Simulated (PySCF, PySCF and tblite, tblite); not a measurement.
# C₁₁H₈OS: conformers and averaged spectra, part 2 of 2

PySCF and tblite. Atoms count from 0. Earlier steps stand in the parts before.

## Step 5: The ensemble: properties at PBE0/6-31G*

Job settings and geometry (Å):

```
{"job": {"study": "conf", "smiles": "O=C(c1ccccc1)c1cccs1", "search": {"seed": 5887, "n_embed": 90, "ff_keep": 18, "window": 1.5, "nmax": 10, "temps": [150, 220, 273.15, 298.15, 500], "t_ref": 298.15, "order": 0.0005, "w0": 100.0}, "level": {"nmr": {"xc": "PBE0", "basis": "6-31G*"}}, "kind": "conf"}, "charge": 0, "multiplicity": 1}
O      0.209175    -1.702628     1.840216
C      0.304728    -0.900377     0.930521
C     -0.890131    -0.383808     0.209677
C     -1.009641     0.953925    -0.156678
C     -2.155180     1.396175    -0.793348
C     -3.182274     0.510404    -1.076689
C     -3.074054    -0.818945    -0.701161
C     -1.938778    -1.262236    -0.049598
C      1.600478    -0.408707     0.473016
C      1.954570     0.182065    -0.715540
C      3.330294     0.449289    -0.801687
C      4.006240     0.058044     0.316252
S      2.987653    -0.658992     1.487228
H     -0.220552     1.651443     0.083120
H     -2.247957     2.436684    -1.068076
H     -4.070878     0.859275    -1.581892
H     -3.878505    -1.508051    -0.911066
H     -1.843035    -2.291647     0.261978
H      1.253953     0.392347    -1.503650
H      3.799132     0.910896    -1.652318
H      5.055842     0.151786     0.514839
```

The program printed:

```text
conformer  sym    E(xTB)   E(DFT)   G(298.15 K)  weight  dipole/D
    1     C1      0.000    1.463    1.442   0.0806    2.941
    2     C1      0.411    0.000    0.000   0.9194    3.769

mean shielding (ppm) by class
class atoms           150 K      220 K   273.15 K   298.15 K      500 K
  0 O  0           -225.595   -225.482   -225.361     -225.3    -224.86
  1 C  1             16.913     16.932     16.953     16.963     17.037
  2 C  2              63.08     63.033     62.983     62.957     62.774
  3 C  3,7           71.598     71.611     71.626     71.634     71.687
  4 C  4,6           74.305     74.311     74.318     74.321     74.346
  5 C  5             70.933     70.936      70.94     70.942     70.955
  6 C  8             51.387       51.5     51.621     51.681     52.121
  7 C  9             68.154     68.163     68.173     68.178     68.215
  8 C  10            76.692     76.663     76.633     76.618     76.507
  9 C  11             64.24     64.265     64.291     64.305     64.401
 10 S  12           327.365    327.352    327.338    327.331     327.28
 11 H  13,17         24.468     24.468     24.468     24.468     24.468
 12 H  14,16         24.806     24.807     24.809     24.809     24.814
 13 H  15            24.723     24.725     24.726     24.726     24.731
 14 H  18            25.082     25.057     25.031     25.018     24.921
 15 H  19            25.386     25.381     25.375     25.373     25.353
 16 H  20            24.967     24.972     24.977     24.979     24.997
```

Run time: 2.5 min. Hardware: 1 thread of Intel Xeon Platinum 8259CL at 2.50GHz, shared host. This counts the runs that the step sums up.

The search (ETKDG and KDG, MMFF94s, GFN2-xTB) embedded 90 structures, kept 2 distinct ones after the force field and 2 after xTB; 2 were carried on (window 1.5 kcal/mol at the search's own energies). Energies: PBE0/6-31G* with D3(BJ).

The conformers at 298 K:

```csv
no.,group,mirror pair,ΔE xTB,ΔE DFT,ΔG,weight (%),μ (D),O0–C1–C2–C3 (°),O0–C1–C8–S12 (°),"A, B, C (GHz)"
1,C1,yes,0.00,1.46,1.44,8.1,2.94,41,-166,"1.64, 0.48, 0.40"
2,C1,yes,0.41,0.00,0.00,91.9,3.77,139,-15,"1.79, 0.43, 0.37"
```

Energies in kcal/mol. ΔG holds xTB vibrations and rotation, symmetry numbers and mirror pairs.

Weights (%) by temperature:

```csv
no.,150 K,220 K,273 K,298 K,500 K
2,99.2,96.4,93.4,91.9,81.1
1,0.8,3.6,6.6,8.1,18.9
```

How the weights hang on the way they are made:

```csv
scheme,2,1,mean μ (D)
DFT free energy,92,8,3.70
"DFT energy, symmetry counted",92,8,3.70
DFT energy alone,92,8,3.70
"xTB energy, symmetry counted",33,67,3.22
xTB free energy,33,67,3.21
lowest conformer only,100,0,3.77
equal weights,50,50,3.35
conformers found from three starts alone,0,100,2.94
```

Shifts against references run at the same level (17O H2O 326.0, 13C TMS 196.4, 1H TMS 32.41 ppm of shielding), by class of atoms, at 298 K:

```csv
atoms,environment,no. 2,no. 1,average
C1,ketone carbonyl carbon,179.5,178.8,179.4
C8,substituted aromatic carbon next to the ring sulfur,145.0,141.0,144.7
C2,substituted aromatic carbon,133.3,135.0,133.4
C11,aromatic CH next to the ring sulfur,132.2,131.3,132.1
C9,aromatic CH,128.2,127.9,128.2
C5,aromatic CH,125.5,125.3,125.4
"C3, C7",aromatic CH,124.8,124.3,124.8
"C4, C6",aromatic CH,122.1,121.9,122.1
C10,aromatic CH,119.7,120.7,119.8
"H13, H17",hydrogen on an aromatic CH,7.94,7.95,7.94
H15,hydrogen on an aromatic CH,7.69,7.65,7.69
"H14, H16",hydrogen on an aromatic CH,7.61,7.56,7.60
H20,hydrogen on an aromatic CH next to the ring sulfur,7.45,7.28,7.43
H18,hydrogen on an aromatic CH,7.32,8.21,7.39
H19,hydrogen on an aromatic CH,7.02,7.21,7.04
O0,ketone oxygen,551.6,547.5,551.3
S12,aromatic ring sulfur,327 (σ),327 (σ),327 (σ)
```

Effective distances for nuclear Overhauser effects, ⟨r⁻⁶⟩^(−1/6) over all pairs of two classes (Å): H14···H15 2.47; H18···H19 2.60; H19···H20 2.62; H13···H14 2.76; H13···H18 2.84.

## Step 6: Shieldings, conformer 1: revPBE/6-31G*

Job settings and geometry (Å):

```
{"job": {"xc": "revPBE", "basis": "6-31G*", "kind": "nmr", "pop": false}, "charge": 0, "multiplicity": 1}
O      0.422954    -2.315039     0.566023
C      0.382924    -1.144407     0.242436
C     -0.912209    -0.497855    -0.122175
C     -2.057996    -0.961467     0.528777
C     -3.296119    -0.407732     0.250048
C     -3.407046     0.599020    -0.700769
C     -2.277902     1.041244    -1.376979
C     -1.034244     0.498123    -1.090195
C      1.605352    -0.332985     0.252260
C      2.860479    -0.853711     0.467142
C      3.865787     0.131919     0.482727
C      3.359706     1.385805     0.294898
S      1.661073     1.389002     0.088249
H     -1.958868    -1.753489     1.262733
H     -4.178657    -0.763789     0.769553
H     -4.375706     1.033147    -0.921932
H     -2.365726     1.811932    -2.134624
H     -0.162976     0.835047    -1.640191
H      3.036906    -1.911371     0.603834
H      4.914848    -0.079748     0.632764
H      3.908500     2.313296     0.267391
```

The program printed:

```text
coarse grid: 19616 points
cycle   1  E = -897.1038148262  dE =  2.197e+00  |g| = 9.834e-01  |ddm| = 5.212e+00
cycle   2  E = -894.0198278127  dE =  3.084e+00  |g| = 3.186e+00  |ddm| = 7.189e+00
cycle   3  E = -897.0978837125  dE = -3.078e+00  |g| = 8.680e-01  |ddm| = 7.000e+00
cycle   4  E = -897.3016294514  dE = -2.037e-01  |g| = 2.996e-01  |ddm| = 1.329e+00
cycle   5  E = -897.2948784269  dE =  6.751e-03  |g| = 3.306e-01  |ddm| = 7.653e-01
cycle   6  E = -897.3272678714  dE = -3.239e-02  |g| = 6.768e-02  |ddm| = 4.404e-01
cycle   7  E = -897.3284245269  dE = -1.157e-03  |g| = 2.503e-02  |ddm| = 9.858e-02
cycle   8  E = -897.3285821174  dE = -1.576e-04  |g| = 1.040e-02  |ddm| = 3.990e-02
cycle   9  E = -897.3286111639  dE = -2.905e-05  |g| = 3.349e-03  |ddm| = 1.426e-02
cycle  10  E = -897.3286133461  dE = -2.182e-06  |g| = 1.618e-03  |ddm| = 5.039e-03
final grid: 189224 points
cycle  11  E = -897.1547538359  dE =  1.309e-05  |g| = 2.359e-02  |ddm| = 6.209e-02
cycle  12  E = -897.1539821296  dE =  7.717e-04  |g| = 6.089e-02  |ddm| = 8.983e-02
cycle  13  E = -897.1548674696  dE = -8.853e-04  |g| = 1.097e-02  |ddm| = 7.308e-02
cycle  14  E = -897.1548959631  dE = -2.849e-05  |g| = 1.988e-03  |ddm| = 1.408e-02
cycle  15  E = -897.1548971493  dE = -1.186e-06  |g| = 7.554e-04  |ddm| = 3.666e-03
cycle  16  E = -897.1548972991  dE = -1.498e-07  |g| = 2.114e-04  |ddm| = 9.645e-04
cycle  17  E = -897.1548973105  dE = -1.144e-08  |g| = 5.455e-05  |ddm| = 2.664e-04
cycle  18  E = -897.1548973112  dE = -6.864e-10  |g| = 2.527e-05  |ddm| = 8.827e-05
converged SCF energy = -897.1548973112

GIAO shielding tensors (ppm)
atom      isotropic    diamagn.    paramagn.     s11        s22        s33       span
  0 O     -200.206     399.064    -599.270   -718.221   -237.984    355.587   1073.809
  1 C       22.581     248.482    -225.901    -48.438     11.339    104.843    153.281
  2 C       62.067     258.286    -196.219    -11.203     30.784    166.621    177.824
  3 C       70.578     259.432    -188.853    -20.291     51.001    181.025    201.317
  4 C       72.509     255.442    -182.933    -18.678     56.720    179.484    198.162
  5 C       70.555     254.121    -183.566    -22.514     54.337    179.843    202.357
  6 C       74.419     256.625    -182.206    -15.490     59.113    179.634    195.124
  7 C       72.661     265.607    -192.946     -8.060     49.805    176.238    184.298
  8 C       58.599     264.724    -206.125      1.664     48.614    125.518    123.853
  9 C       68.180     256.079    -187.900      2.480     41.192    160.866    158.386
 10 C       74.151     256.764    -182.613      7.850     56.656    157.946    150.096
 11 C       67.528     266.765    -199.237    -10.967     66.177    147.374    158.341
 12 S      323.810    1064.422    -740.612    225.973    310.207    435.250    209.277
 13 H       24.467      32.501      -8.034     20.540     23.953     28.907      8.367
 14 H       24.912      27.065      -2.153     21.440     25.392     27.905      6.465
 15 H       24.923      25.842      -0.919     21.761     25.153     27.855      6.094
 16 H       25.017      29.480      -4.463     21.489     25.125     28.436      6.947
 17 H       24.331      35.809     -11.477     19.493     22.998     30.503     11.011
 18 H       24.282      31.220      -6.937     20.614     24.873     27.360      6.746
 19 H       25.252      26.534      -1.282     22.160     25.924     27.672      5.512
 20 H       25.301      28.997      -3.696     21.967     25.790     28.147      6.180
```

Run time: 1.7 min. Hardware: 1 thread of Intel Xeon Platinum 8259CL at 2.50GHz, shared host; peak memory 0.9 GiB.

Key values: HOMO -5.33 eV, LUMO -2.38 eV; dipole 2.64 D.

## Step 7: Shieldings, conformer 2: revPBE/6-31G*

Job settings and geometry (Å):

```
{"job": {"xc": "revPBE", "basis": "6-31G*", "kind": "nmr", "pop": false}, "charge": 0, "multiplicity": 1}
O      0.200441    -1.807972     1.736300
C      0.311401    -0.952422     0.884587
C     -0.889754    -0.400155     0.187472
C     -0.989934     0.933789    -0.207510
C     -2.144358     1.389740    -0.826974
C     -3.202150     0.520729    -1.058806
C     -3.115215    -0.804582    -0.651002
C     -1.969694    -1.260342    -0.020215
C      1.618967    -0.430102     0.465076
C      1.974620     0.184609    -0.712348
C      3.351426     0.483059    -0.774157
C      4.015800     0.090214     0.351756
S      2.991743    -0.660157     1.494054
H     -0.179365     1.624574    -0.003206
H     -2.219504     2.429002    -1.126926
H     -4.099996     0.880014    -1.549121
H     -3.946368    -1.479889    -0.819975
H     -1.891724    -2.289406     0.312704
H      1.285910     0.388172    -1.519789
H      3.822577     0.967172    -1.617773
H      5.066259     0.210895     0.561000
```

The program printed:

```text
coarse grid: 19616 points
cycle   1  E = -897.1165730250  dE =  2.180e+00  |g| = 9.604e-01  |ddm| = 5.206e+00
cycle   2  E = -895.3491872407  dE =  1.767e+00  |g| = 2.694e+00  |ddm| = 4.645e+00
cycle   3  E = -897.1599937452  dE = -1.811e+00  |g| = 7.607e-01  |ddm| = 4.277e+00
cycle   4  E = -897.3068086599  dE = -1.468e-01  |g| = 2.745e-01  |ddm| = 1.191e+00
cycle   5  E = -897.3128526441  dE = -6.044e-03  |g| = 2.349e-01  |ddm| = 6.218e-01
cycle   6  E = -897.3291238949  dE = -1.627e-02  |g| = 5.225e-02  |ddm| = 3.151e-01
cycle   7  E = -897.3297770069  dE = -6.531e-04  |g| = 2.411e-02  |ddm| = 8.623e-02
cycle   8  E = -897.3299280800  dE = -1.511e-04  |g| = 9.286e-03  |ddm| = 3.706e-02
cycle   9  E = -897.3299512062  dE = -2.313e-05  |g| = 2.872e-03  |ddm| = 1.275e-02
cycle  10  E = -897.3299529531  dE = -1.747e-06  |g| = 1.215e-03  |ddm| = 4.016e-03
final grid: 189224 points
cycle  11  E = -897.1572415802  dE =  7.670e-06  |g| = 2.527e-02  |ddm| = 6.795e-02
cycle  12  E = -897.1562166870  dE =  1.025e-03  |g| = 6.937e-02  |ddm| = 9.639e-02
cycle  13  E = -897.1573716054  dE = -1.155e-03  |g| = 1.124e-02  |ddm| = 7.945e-02
cycle  14  E = -897.1574023942  dE = -3.079e-05  |g| = 1.980e-03  |ddm| = 1.352e-02
cycle  15  E = -897.1574035169  dE = -1.123e-06  |g| = 6.816e-04  |ddm| = 3.263e-03
cycle  16  E = -897.1574036379  dE = -1.210e-07  |g| = 2.147e-04  |ddm| = 9.365e-04
cycle  17  E = -897.1574036500  dE = -1.209e-08  |g| = 6.438e-05  |ddm| = 2.950e-04
cycle  18  E = -897.1574036508  dE = -7.819e-10  |g| = 3.857e-05  |ddm| = 1.102e-04
cycle  19  E = -897.1574036512  dE = -4.127e-10  |g| = 1.036e-05  |ddm| = 5.093e-05
converged SCF energy = -897.1574036512

GIAO shielding tensors (ppm)
atom      isotropic    diamagn.    paramagn.     s11        s22        s33       span
  0 O     -212.647     397.356    -610.003   -727.593   -240.264    329.917   1057.511
  1 C       20.797     250.661    -229.864    -46.849      5.157    104.081    150.930
  2 C       63.257     258.500    -195.243    -10.827     32.868    167.730    178.557
  3 C       71.314     265.939    -194.625    -10.740     48.609    176.072    186.812
  4 C       74.433     257.607    -183.174    -15.648     59.638    179.310    194.958
  5 C       70.651     254.605    -183.954    -22.112     54.247    179.819    201.931
  6 C       72.574     255.592    -183.018    -18.603     56.783    179.543    198.146
  7 C       70.849     259.603    -188.754    -20.008     51.224    181.331    201.339
  8 C       51.979     261.949    -209.971     10.514     31.284    114.138    103.623
  9 C       68.420     261.739    -193.319     10.861     37.544    156.854    145.994
 10 C       75.073     257.135    -182.062     10.364     61.806    153.049    142.685
 11 C       67.908     265.146    -197.238    -10.436     60.387    153.773    164.209
 12 S      318.857    1061.550    -742.693    199.108    318.465    438.998    239.891
 13 H       24.712      37.253     -12.541     20.675     22.906     30.557      9.882
 14 H       25.015      30.329      -5.315     21.555     25.145     28.345      6.790
 15 H       24.893      26.316      -1.422     21.727     25.161     27.793      6.066
 16 H       24.866      27.045      -2.179     21.429     25.308     27.863      6.435
 17 H       24.434      32.130      -7.696     20.618     23.809     28.875      8.257
 18 H       25.104      36.359     -11.255     20.868     24.838     29.607      8.739
 19 H       25.395      29.327      -3.932     22.179     26.334     27.673      5.495
 20 H       25.202      26.907      -1.706     22.178     25.565     27.861      5.683
```

Run time: 1.8 min. Hardware: 1 thread of Intel Xeon Platinum 8259CL at 2.50GHz, shared host; peak memory 0.82 GiB.

In short: HOMO -5.35 eV, LUMO -2.36 eV; dipole 3.48 D.

## Step 8: The ensemble: properties at revPBE/6-31G*

Job settings and geometry (Å):

```
{"job": {"study": "conf", "smiles": "O=C(c1ccccc1)c1cccs1", "search": {"seed": 5887, "n_embed": 90, "ff_keep": 18, "window": 1.5, "nmax": 10, "temps": [150, 220, 273.15, 298.15, 500], "t_ref": 298.15, "order": 0.0005, "w0": 100.0}, "level": {"nmr": {"xc": "revPBE", "basis": "6-31G*"}, "alter": {"geometry": "GFN1-xTB"}, "change": "revPBE/6-31G*; GFN1-xTB geometries", "top": 4}, "kind": "conf"}, "charge": 0, "multiplicity": 1}
O      0.200441    -1.807972     1.736300
C      0.311401    -0.952422     0.884587
C     -0.889754    -0.400155     0.187472
C     -0.989934     0.933789    -0.207510
C     -2.144358     1.389740    -0.826974
C     -3.202150     0.520729    -1.058806
C     -3.115215    -0.804582    -0.651002
C     -1.969694    -1.260342    -0.020215
C      1.618967    -0.430102     0.465076
C      1.974620     0.184609    -0.712348
C      3.351426     0.483059    -0.774157
C      4.015800     0.090214     0.351756
S      2.991743    -0.660157     1.494054
H     -0.179365     1.624574    -0.003206
H     -2.219504     2.429002    -1.126926
H     -4.099996     0.880014    -1.549121
H     -3.946368    -1.479889    -0.819975
H     -1.891724    -2.289406     0.312704
H      1.285910     0.388172    -1.519789
H      3.822577     0.967172    -1.617773
H      5.066259     0.210895     0.561000
```

The program printed:

```text
conformer  sym    E(xTB)   E(DFT)   G(298.15 K)  weight  dipole/D
    1     C1      0.000    1.288    1.267   0.1054    2.641
    2     C1      0.411    0.000    0.000   0.8946    3.479

mean shielding (ppm) by class
class atoms           150 K      220 K   273.15 K   298.15 K      500 K
  0 O  0           -212.465   -211.989   -211.545   -211.335   -209.944
  1 C  1             20.823     20.891     20.955     20.985     21.184
  2 C  2             63.239     63.194     63.151     63.131     62.998
  3 C  3,7           71.089      71.11     71.129     71.138     71.198
  4 C  4,6           73.503     73.502       73.5     73.499     73.495
  5 C  5              70.65     70.646     70.643     70.641     70.631
  6 C  8             52.076     52.329     52.565     52.676     53.417
  7 C  9             68.416     68.407     68.398     68.394     68.368
  8 C  10             75.06     75.024     74.992     74.976     74.873
  9 C  11            67.903     67.888     67.875     67.868     67.826
 10 S  12           318.929    319.119    319.296    319.379    319.933
 11 H  13,17         24.571     24.564     24.558     24.555     24.535
 12 H  14,16         24.941     24.942     24.943     24.943     24.946
 13 H  15            24.894     24.895     24.896     24.897       24.9
 14 H  18            25.092     25.061     25.032     25.018     24.926
 15 H  19            25.393     25.388     25.383      25.38     25.364
 16 H  20            25.203     25.207      25.21     25.212     25.223
```

It took 3.5 min on 1 thread of Intel Xeon Platinum 8259CL at 2.50GHz, shared host. This counts the runs that the step sums up.

Against the first level, at 298 K (shieldings, ppm; largest changes first):

```csv
atoms,PBE0/6-31G*,revPBE/6-31G*,change
O0,-225.3,-211.3,+14.0
S12,327,319,-8
C1,17.0,21.0,+4.0
C11,64.3,67.9,+3.6
C10,76.6,75.0,-1.6
C8,51.7,52.7,+1.0
"C4, C6",74.3,73.5,-0.8
"C3, C7",71.6,71.1,-0.5
C5,70.9,70.6,-0.3
H20,24.98,25.21,+0.23
```

Weights: from PBE0/6-31G* energies 1: 8 %, 2: 92 %; from revPBE/6-31G* energies 1: 11 %, 2: 89 % (with a dispersion term where the level has one and the same thermal terms, so they don't follow from the SCF energies alone). Times: 2.5 min and 3.5 min.

## Step 9: What came out

This closing draws on all 2 parts.

| quantity | value |
| --- | --- |
| conformers | 2; the first in weight is no. 2 (C1), 92 % at 298 K |
| root-mean-square dipole | 3.71 D |
| averaged 13C shifts (PBE0/6-31G*) | 179.4, 144.7, 133.4, 132.1, 128.2, 125.4, 124.8, 122.1, 119.8 ppm |
| averaged 1H shifts (PBE0/6-31G*) | 7.94, 7.69, 7.60, 7.43, 7.39, 7.04 ppm |

Conformer 2 leads with 92 % at 298 K, and its share goes from 99 % at 150 K to 81 % at 500 K. xTB puts no. 1 lowest, DFT no. 2. Among conformers over 5 %, H18 differs by 0.89 ppm, while the average moves by 0.16 ppm from 150 to 500 K. Going from PBE0/6-31G* to revPBE/6-31G* moves O0 most, by 14.0 ppm of raw shielding (the geometries differ too); the energies behind both averages, dispersion terms included where typed, rank the same conformer first.
